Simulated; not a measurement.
**One shape, several levels: CH4Be (BeMeH)**

Aim: a comparison of 3 runs (HSE06/STO-3G, UPBE0/STO-3G, CCSD/STO-3G) of CH4Be (BeMeH). 

Program for the calculation: unnamed code.

53 further runs of the same task are left out: 1 that didn't finish, 52 set aside as unsound or not needed.

## 1. The system as given

CH4Be: 6 atoms, total charge 0, spin state singlet. SMILES: `[H][Be][CH3]`. The H5–C2 distance was set to 1.365 Å, away from the relaxed value.

Bond lengths: Be1–C2 1.726 Å, C2–H3 1.092 Å, C2–H4 1.092 Å, Be1–H6 1.281 Å. Angles: Be1–C2–H3 114.5°, Be1–C2–H4 114.2°, C2–Be1–H6 179.6°, H3–C2–H4 104.2°. A long bond or contact: C2–H5 1.365 Å.

## 2. The energy at HSE06/STO-3G (run 1)

Contents of in.yaml:

```yaml
crystal:
  periodic: [false, false, false]
  atoms:
    - symbol: Be
      position_ang: [0.129939, 0.213052, -1.273913]
    - symbol: C
      position_ang: [0.139719, 0.207332, 0.451787]
    - symbol: H
      position_ang: [-0.292381, 1.098572, 0.910557]
    - symbol: H
      position_ang: [1.136159, 0.134762, 0.892877]
    - symbol: H
      position_ang: [-0.550560, -0.828180, 1.012550]
    - symbol: H
      position_ang: [0.127469, 0.210062, -2.554683]
basis:
  gaussian:
    orbitals: STO-3G
hamiltonian:
  xc: {name: HSE06}
accuracy: high
total_charge: 0
```

Launch:

```sh
dft run in.yaml --threads 1 --pin off --max-ram 2610MiB --events-out events.jsonl --progress --plain --runs-dir runs
```

Output:

```text
Warning: RAYON_NUM_THREADS=1 ignored (pool sized by the plan → 1); use --threads N
Functional definition: HSE06
  name "HSE06"
  parameter a = 0.25
  parameter omega = 0.11/bohr
  exchange = pbe_x - a*pbe_x_sr(omega) + a*exact_x_sr(omega)
  correlation = pbe_c
230 factors; integrals over basis functions are off by at most 5.2e-8 eV
64 factors; integrals over basis functions are off by at most 6.0e-10 eV
mean field evaluation 1: about -1481.4547 eV, gradient 5.5e0 eV
mean field evaluation 2: about -1481.5034 eV, gradient 4.4e0 eV
mean field evaluation 4: about -1481.5618 eV, gradient 7.0e-2 eV
mean field evaluation 8: about -1481.5027 eV, gradient 5.3e-4 eV
mean field -1481.50269048 eV, -54.4442196766 hartree, gradient 2.1e-8 eV, S^2 0.000000; 0 other end points of the search recorded, 0 dependent functions left out
reference -1481.50269295 eV, -54.4442197672 hartree; 7, 7 occupied and 7, 7 virtual orbitals, 230 factors
Total energy: -1481.50269295 eV, -54.4442197672 hartree
```

It took 1.1 s on 1 thread of Arm Neoverse V1, shared host.

## 3. The energy at UPBE0/STO-3G (run 2)

Contents of input.yaml:

```yaml
basis:
  gaussian:
    orbitals: STO-3G
crystal:
  periodic: [false, false, false]
  atoms:
    - {symbol: Be, position_ang: [0.129939, 0.213052, -1.273913]}
    - {symbol: C, position_ang: [0.139719, 0.207332, 0.451787]}
    - {symbol: H, position_ang: [-0.292381, 1.098572, 0.910557]}
    - {symbol: H, position_ang: [1.136159, 0.134762, 0.892877]}
    - {symbol: H, position_ang: [-0.550560, -0.828180, 1.012550]}
    - {symbol: H, position_ang: [0.127469, 0.210062, -2.554683]}
magnetization:
  spin_polarized: true
hamiltonian:
  xc: pbe0
accuracy: high
```

Launch:

```sh
dft run input.yaml --threads 1 --pin off --max-ram 2610MiB --events-out events.jsonl --progress --plain --runs-dir runs
```

Output:

```text
Warning: RAYON_NUM_THREADS=1 ignored (pool sized by the plan → 1); use --threads N
Functional definition: PBE0
  name "PBE0"
[... 1 set-up line as earlier in the session ...]
  parameter kappa = 0.804
  parameter beta = 0.06672455060314922
  exchange = (1 - a)*pbe_x(kappa = kappa, mu = beta*pi^2/3) + a*exact_x
  correlation = pbe_c(beta = beta)
230 factors; integrals over basis functions are off by at most 5.2e-8 eV
mean field evaluation 1: about -1481.5849 eV, gradient 3.7e0 eV
mean field evaluation 2: about -1481.6553 eV, gradient 2.4e0 eV
mean field evaluation 4: about -1481.6907 eV, gradient 4.3e-2 eV
mean field evaluation 8: about -1481.6321 eV, gradient 2.8e-4 eV
mean field -1481.63211386 eV, -54.4489758981 hartree, gradient 1.7e-8 eV, S^2 0.000000; 0 other end points of the search recorded, 0 dependent functions left out
reference -1481.63211571 eV, -54.4489759662 hartree; 7, 7 occupied and 7, 7 virtual orbitals, 230 factors
Total energy: -1481.63211571 eV, -54.4489759662 hartree
```

Wall time 1.4 s (1 thread of Arm Neoverse V1, shared host); peak memory 0.12 GiB.

## 4. The energy at CCSD/STO-3G (run 3)

Contents of in.yaml:

```yaml
crystal:
  periodic: [false, false, false]
  atoms:
    - {symbol: Be, position_ang: [0.129939, 0.213052, -1.273913]}
    - {symbol: C, position_ang: [0.139719, 0.207332, 0.451787]}
    - {symbol: H, position_ang: [-0.292381, 1.098572, 0.910557]}
    - {symbol: H, position_ang: [1.136159, 0.134762, 0.892877]}
    - {symbol: H, position_ang: [-0.550560, -0.828180, 1.012550]}
    - {symbol: H, position_ang: [0.127469, 0.210062, -2.554683]}
basis:
  gaussian:
    orbitals: STO-3G
total_charge: 0
correlation:
  method: ccsd
  frozen_orbitals: {Be: 0, C: 1, H: 0}
accuracy: high
scf:
  omitted_lower_state_checks: [cluster_reference, increment]
```

Launch:

```sh
dft run in.yaml --threads 1 --pin off --max-ram 2610MiB --events-out events.jsonl --progress --plain --runs-dir runs
```

Output, cut to the lines that bear on the results:

```text
Warning: RAYON_NUM_THREADS=1 ignored (pool sized by the plan → 1); use --threads N
Functional definition: HF
  name "HF"
[...]
230 factors; integrals over basis functions are off by at most 5.2e-8 eV
[...]
mean field -1472.36160925 eV, -54.1082911374 hartree, gradient 1.7e-8 eV, S^2 0.000000; 0 other end points of the search recorded, 0 dependent functions left out
1 core orbitals not correlated: weight in the atoms' cores, before any rotation towards them, 1.000 or more for the frozen orbitals, at most 0.000 for the correlated occupied ones
reference -1472.36160925 eV, -54.1082911374 hartree; 6, 6 occupied and 7, 7 virtual orbitals, 230 factors
second order -2.27897947 eV of doubles, -0.00000000 eV of singles
cycle   1  -2.81164450 eV  change   -5.3e-1 eV  update   5.9e-2
[...]
cycle  19  -3.11361836 eV  change  -4.0e-10 eV  update  3.8e-10
Total energy: -1475.47522761 eV, -54.2227145018 hartree
Checks for a lower state left out: cluster_reference, increment
```

Wall time 0.12 s (1 thread of Arm Neoverse V1, shared host).

## 5. Overview of the runs

| run | level | frozen core orbitals | energy (Eh) | wall time |
| --- | --- | --- | --- | --- |
| 1 | HSE06/STO-3G | – | -54.444220 | 1.1 s |
| 2 | UPBE0/STO-3G | – | -54.448976 | 1.4 s |
| 3 | CCSD/STO-3G | 1 | -54.222715 | 0.12 s |

## 6. What came out

```
                                         quantity         value
                              run 3: total energy  -54.22271 Eh
run 3: correlation energy (1 core orbital frozen)    -114.4 mEh
                             run 3: T1 diagnostic         0.005
```

Totals of different functionals can't be ranked against each other. In runs 1, 2, 3 the basis is minimal, so the values are rough. All runs together took 2.6 s, the longest 1.4 s.
